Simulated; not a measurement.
# Mg2Zn2Ga2Pb: a short molecular-dynamics run

A trajectory of Mg2Zn2Ga2Pb, a stack of thin films with 7 atoms that was not relaxed first: 20 steps of 3 fs under a Langevin thermostat at 300 K.

All numbers below are computed with an electronic-structure code (DFT PBE, plane waves, PAW, scalar-relativistic, no spin polarisation).

## Step 1: The system as given

The cell holds 7 atoms (Ga2Mg2PbZn2): a = 4.583 Å, b = 4.787 Å, c = 8.651 Å, α = 86.66°, β = 89.25°, γ = 118.29°.

Structure file:

```
CELL_PARAMETERS angstrom
4.58301 0.01205 0.03065
-2.28107 4.20637 0.13831
0.05523 0.31969 8.64491
ATOMIC_POSITIONS crystal
Zn 0.72432 0.49682 0.12882
Zn 0.40591 0.87041 0.35111
Ga 0.00973 0.13809 0.24272
Ga 0.33705 0.85421 0.03781
Pb 0.82858 0.72029 0.66385
Mg 0.11917 0.36302 0.82398
Mg 0.46607 0.03351 0.59284
```

## Step 2: Dynamics

Contents of input.yaml:

```yaml
crystal:
  lattice:
    - [4.583012, 0.012054, 0.03065]
    - [-2.281067, 4.206368, 0.138312]
    - [0.055232, 0.319688, 8.644907]
  atoms:
    - { symbol: Zn, position: [0.724322, 0.496824, 0.128816] }
    - { symbol: Zn, position: [0.405911, 0.870409, 0.351105] }
    - { symbol: Ga, position: [0.009727, 0.138086, 0.242722] }
    - { symbol: Ga, position: [0.337053, 0.854213, 0.037813] }
    - { symbol: Pb, position: [0.828578, 0.720291, 0.663849] }
    - { symbol: Mg, position: [0.119166, 0.363022, 0.823977] }
    - { symbol: Mg, position: [0.466069, 0.033509, 0.592839] }
kpoints:
  mp_grid: { grid: [4, 4, 2] }
magnetization:
  spin_polarized: false
scf:
  occupations: { method: fermi_dirac, width: 0.1 }
hamiltonian:
  pseudopotentials: { kind: paw }
  xc: pbe
basis:
  ecutwfc: 420
md:
  timestep: 3.0
  n_steps: 20
  ensemble: nvt_langevin
  temperature: 300.0
  initial_velocities: maxwell_boltzmann
  seed: 169174
```

On the command line:

```bash
$ dft run input.yaml --threads 2 --pin off --max-ram 2560MiB --backend cpu --events-out ev --progress --plain --runs-dir out
```

What it wrote (excerpt; [...] marks lines left out):

```text
Warning: md: disabling space-group detection — thermal motion breaks the input geometry's symmetry, so no spatial operation reduces the k-mesh or symmetrises the density; time reversal is kept, so that k and −k are solved as one point where they differ and the mesh holds both, and exact [...]
Warning: RAYON_NUM_THREADS=2 ignored (pool sized by the plan → 2); use --threads N
[...]
Pseudopotentials: kind: paw
Pseudopotential: Zn, paw, valence charge 12, recommended cutoff 420 eV (normal), Zn.paw
Pseudopotential: Ga, paw, valence charge 13, recommended cutoff 420 eV (normal), Ga.paw
Pseudopotential: Pb, paw, valence charge 14, recommended cutoff 420 eV (normal), Pb.paw
Pseudopotential: Mg, paw, valence charge 10, recommended cutoff 420 eV (normal), Mg.paw
Functional definition: PBE
[...]
Crystal: 7 atoms, lattice volume = 166.661 Å³
Basis set: ecut = 420 eV, 3237 PW (Γ), exchange–correlation on 64×64×120 points (8 copies of the dense FFT grid, shifted against one another)
Bands: 51, of which v1, the nominal top of the filled ones, is band 42 counted from 1 (41 counted from 0)
Symmetry: 1 space group operations
k-points: 20 of 32 (time reversal used)
[...]
SCF iter   1: F=—  HF=-29956.274627 eV  |F-HF|=—  |Δ(HF+E_count)|=         —  Δρ=2.12e-3  dr2=1.62e-2  ethr=1.77e-3  ⟨swp⟩=8.8  Hψ=4480  notcnv=0  defer=4
[...]
md step     0: t =     0.00 fs  T =   257.1 K  F+E_penalty+E_count = -29956.27111097 eV  E_kin = 0.232668 eV  (12 SCF iters)
[...]
md step     5: t =    15.00 fs  T =   714.3 K  F+E_penalty+E_count = -29956.66748936 eV  E_kin = 0.646317 eV  (7 SCF iters)
[...]
md step    10: t =    30.00 fs  T =   681.1 K  F+E_penalty+E_count = -29956.67063135 eV  E_kin = 0.616316 eV  (7 SCF iters)
[...]
md step    15: t =    45.00 fs  T =   426.2 K  F+E_penalty+E_count = -29956.50708905 eV  E_kin = 0.385620 eV  (5 SCF iters)
[...]
md step    19: t =    57.00 fs  T =   549.8 K  F+E_penalty+E_count = -29956.61050187 eV  E_kin = 0.497469 eV  (5 SCF iters)
[...]
md step    20: t =    60.00 fs  T =   632.5 K  F+E_penalty+E_count = -29956.66372637 eV  E_kin = 0.572329 eV  (8 SCF iters)
SCF converged after 8 iterations
Free energy (F): -29956.663726 eV
[...]
E sigma→0 (E₀):  -29956.624247 eV
Entropy (-TS):   -0.078959 eV (-11.280 meV/atom)
Fermi energy:    7.104317 eV
[...]
--- Forces (eV/Å), atoms counted from 1 ---
  atom   1  Zn     0.04802959     0.04938800    -0.18167858
  atom   2  Zn    -0.18078005    -0.26846363     1.37867471
  atom   3  Ga     0.24654463     0.42153396    -0.09140776
  atom   4  Ga    -0.14049592    -0.22720031    -1.13949656
  atom   5  Pb     0.24555143     0.91883382     0.05750101
  atom   6  Mg     0.34813391     0.14194398     0.65349464
  atom   7  Mg    -0.56698282    -1.03603923    -0.67708279
[...]
--- MD trajectory: 20 steps, t = 0.0 → 60.0 fs ---
  final state: T = 632.5 K   F+E_penalty+E_count = -29956.66372637 eV   E_kin = 0.572329 eV
```

It took 4.1 min on 2 threads of an Arm CPU, shared host; peak memory 0.63 GiB.

## Step 3: What the atoms did

The trajectory, every 2 steps (energies from step 0); msd is the mean square displacement from the start, the centre of mass held:

```tsv
time (fs)	T (K)	potential energy change (meV/atom)	msd Mg (Å²)	msd Zn (Å²)	msd Ga (Å²)	msd Pb (Å²)
0.0	257	0.0	0.000	0.000	0.000	0.000
6.0	392	-20.2	0.002	0.000	0.000	0.000
12.0	667	-46.2	0.011	0.002	0.001	0.000
18.0	734	-63.4	0.030	0.006	0.002	0.001
24.0	715	-65.4	0.060	0.012	0.004	0.001
30.0	681	-57.1	0.094	0.019	0.008	0.002
36.0	500	-43.0	0.130	0.027	0.012	0.003
42.0	434	-34.6	0.153	0.036	0.017	0.005
48.0	500	-34.5	0.165	0.044	0.024	0.006
54.0	501	-41.8	0.171	0.052	0.032	0.008
60.0	633	-56.1	0.173	0.058	0.041	0.010
```

time (fs), T (K) and a bar:
```
      0.0        257 
      3.0        291 ##
      6.0        392 ########
      9.0        555 ##################
     12.0        667 ########################
     15.0        714 ###########################
     18.0        734 ############################
     21.0        761 ##############################
     24.0        715 ###########################
     27.0        703 ###########################
     30.0        681 #########################
     33.0        605 #####################
     36.0        500 ##############
     39.0        456 ############
     42.0        434 ###########
     45.0        426 ##########
     48.0        500 ##############
     51.0        536 #################
     54.0        501 ###############
     57.0        550 #################
     60.0        633 ######################
```

## Step 4: Snapshots as a file

Extended XYZ, with forces in eV/Å:

```xyz
7
Lattice="4.583 0.012 0.031 -2.281 4.206 0.138 0.055 0.320 8.645" Properties=species:S:1:pos:R:3:forces:R:3 pbc="T T T" time_fs=6.0 T=392 dE=-0.1416
Zn    2.189    2.134    1.196   -0.511   -0.062   -0.090
Zn   -0.095    3.790    3.145   -0.182   -1.039   -1.756
Ga   -0.256    0.643    2.122    0.438    0.251   -0.154
Ga   -0.392    3.610    0.463    0.321    0.138   -0.050
Pb    2.188    3.246    5.868   -0.818   -0.437    0.142
Mg   -0.268    1.800    7.164    0.307   -0.358    0.467
Mg    2.098    0.370    5.179    0.444    1.506    1.442
7
Lattice="4.583 0.012 0.031 -2.281 4.206 0.138 0.055 0.320 8.645" Properties=species:S:1:pos:R:3:forces:R:3 pbc="T T T" time_fs=15.0 T=714 dE=-0.3964
Zn    2.167    2.127    1.186   -0.405   -0.024   -0.108
Zn   -0.085    3.796    3.092   -0.282   -0.736   -0.667
Ga   -0.244    0.620    2.120    0.462    0.324   -0.180
Ga   -0.370    3.611    0.478    0.239    0.031   -0.175
Pb    2.181    3.237    5.877   -0.542    0.024    0.019
Mg   -0.296    1.800    7.150    0.398   -0.337    0.591
Mg    2.135    0.461    5.266    0.130    0.718    0.521
7
Lattice="4.583 0.012 0.031 -2.281 4.206 0.138 0.055 0.320 8.645" Properties=species:S:1:pos:R:3:forces:R:3 pbc="T T T" time_fs=24.0 T=715 dE=-0.4580
Zn    2.147    2.122    1.180   -0.290    0.001   -0.126
Zn   -0.077    3.789    3.033   -0.288   -0.510    0.137
Ga   -0.218    0.599    2.113    0.418    0.378   -0.182
Ga   -0.337    3.610    0.489    0.156   -0.058   -0.351
Pb    2.174    3.231    5.889   -0.340    0.662   -0.058
Mg   -0.329    1.792    7.151    0.542   -0.276    0.750
Mg    2.179    0.564    5.363   -0.197   -0.198   -0.170
7
Lattice="4.583 0.012 0.031 -2.281 4.206 0.138 0.055 0.320 8.645" Properties=species:S:1:pos:R:3:forces:R:3 pbc="T T T" time_fs=30.0 T=681 dE=-0.3995
Zn    2.134    2.120    1.173   -0.215    0.024   -0.138
Zn   -0.064    3.783    2.995   -0.314   -0.432    0.512
Ga   -0.207    0.585    2.102    0.436    0.416   -0.185
Ga   -0.310    3.615    0.496    0.086   -0.117   -0.498
Pb    2.168    3.225    5.897   -0.257    1.132   -0.061
Mg   -0.349    1.773    7.170    0.626   -0.202    0.840
Mg    2.201    0.627    5.417   -0.362   -0.821   -0.471
7
Lattice="4.583 0.012 0.031 -2.281 4.206 0.138 0.055 0.320 8.645" Properties=species:S:1:pos:R:3:forces:R:3 pbc="T T T" time_fs=36.0 T=500 dE=-0.3012
Zn    2.123    2.120    1.168   -0.151    0.034   -0.149
Zn   -0.058    3.774    2.961   -0.305   -0.372    0.814
Ga   -0.195    0.575    2.087    0.420    0.439   -0.174
Ga   -0.284    3.621    0.503    0.029   -0.160   -0.669
Pb    2.162    3.223    5.905   -0.192    1.573   -0.037
Mg   -0.364    1.750    7.197    0.687   -0.119    0.909
Mg    2.219    0.682    5.463   -0.487   -1.394   -0.694
7
Lattice="4.583 0.012 0.031 -2.281 4.206 0.138 0.055 0.320 8.645" Properties=species:S:1:pos:R:3:forces:R:3 pbc="T T T" time_fs=45.0 T=426 dE=-0.2360
Zn    2.103    2.118    1.161   -0.061    0.057   -0.165
Zn   -0.053    3.763    2.918   -0.269   -0.318    1.149
Ga   -0.177    0.560    2.060    0.375    0.450   -0.149
Ga   -0.246    3.635    0.509   -0.054   -0.220   -0.930
Pb    2.151    3.231    5.919   -0.046    1.667   -0.005
Mg   -0.359    1.711    7.243    0.645    0.007    0.915
Mg    2.234    0.711    5.506   -0.589   -1.644   -0.814
7
Lattice="4.583 0.012 0.031 -2.281 4.206 0.138 0.055 0.320 8.645" Properties=species:S:1:pos:R:3:forces:R:3 pbc="T T T" time_fs=54.0 T=501 dE=-0.2929
Zn    2.082    2.119    1.150    0.012    0.066   -0.177
Zn   -0.057    3.755    2.886   -0.218   -0.283    1.355
Ga   -0.157    0.543    2.038    0.303    0.439   -0.119
Ga   -0.203    3.654    0.507   -0.116   -0.248   -1.120
Pb    2.144    3.248    5.933    0.136    1.295    0.028
Mg   -0.336    1.656    7.317    0.487    0.123    0.808
Mg    2.239    0.706    5.519   -0.605   -1.392   -0.776
7
Lattice="4.583 0.012 0.031 -2.281 4.206 0.138 0.055 0.320 8.645" Properties=species:S:1:pos:R:3:forces:R:3 pbc="T T T" time_fs=60.0 T=633 dE=-0.3926
Zn    2.068    2.122    1.145    0.048    0.049   -0.182
Zn   -0.066    3.749    2.876   -0.181   -0.268    1.379
Ga   -0.147    0.530    2.026    0.247    0.422   -0.091
Ga   -0.176    3.662    0.499   -0.140   -0.227   -1.139
Pb    2.142    3.261    5.940    0.246    0.919    0.058
Mg   -0.310    1.622    7.389    0.348    0.142    0.653
Mg    2.236    0.685    5.509   -0.567   -1.036   -0.677
```

## Step 5: Results

| quantity | value |
| --- | --- |
| length | 20 steps of 3 fs |
| temperature, first and last step | 257 and 633 K |
| temperature, second half | mean 529 K, from 426 to 681 K |
| potential energy, second half | -43 meV/atom from the start |
| mean square displacement, second half | Mg 0.149, Zn 0.039, Ga 0.022, Pb 0.006 Å² |

Against a set 300 K the second half averages 529 K with a spread of 78 K (in equilibrium 7 atoms would scatter by about 93 K, over a far longer run); the potential energy of that half lies 43 meV/atom under the start, so the atoms have moved to lower-lying arrangements, and the energy set free heats the cell. No atom gets farther than 0.55 Å from its start, with the drift of the whole removed, against a typical distance of 2.6 Å between sites at the start. 60 fs on 7 atoms is far too short and small for converged averages.
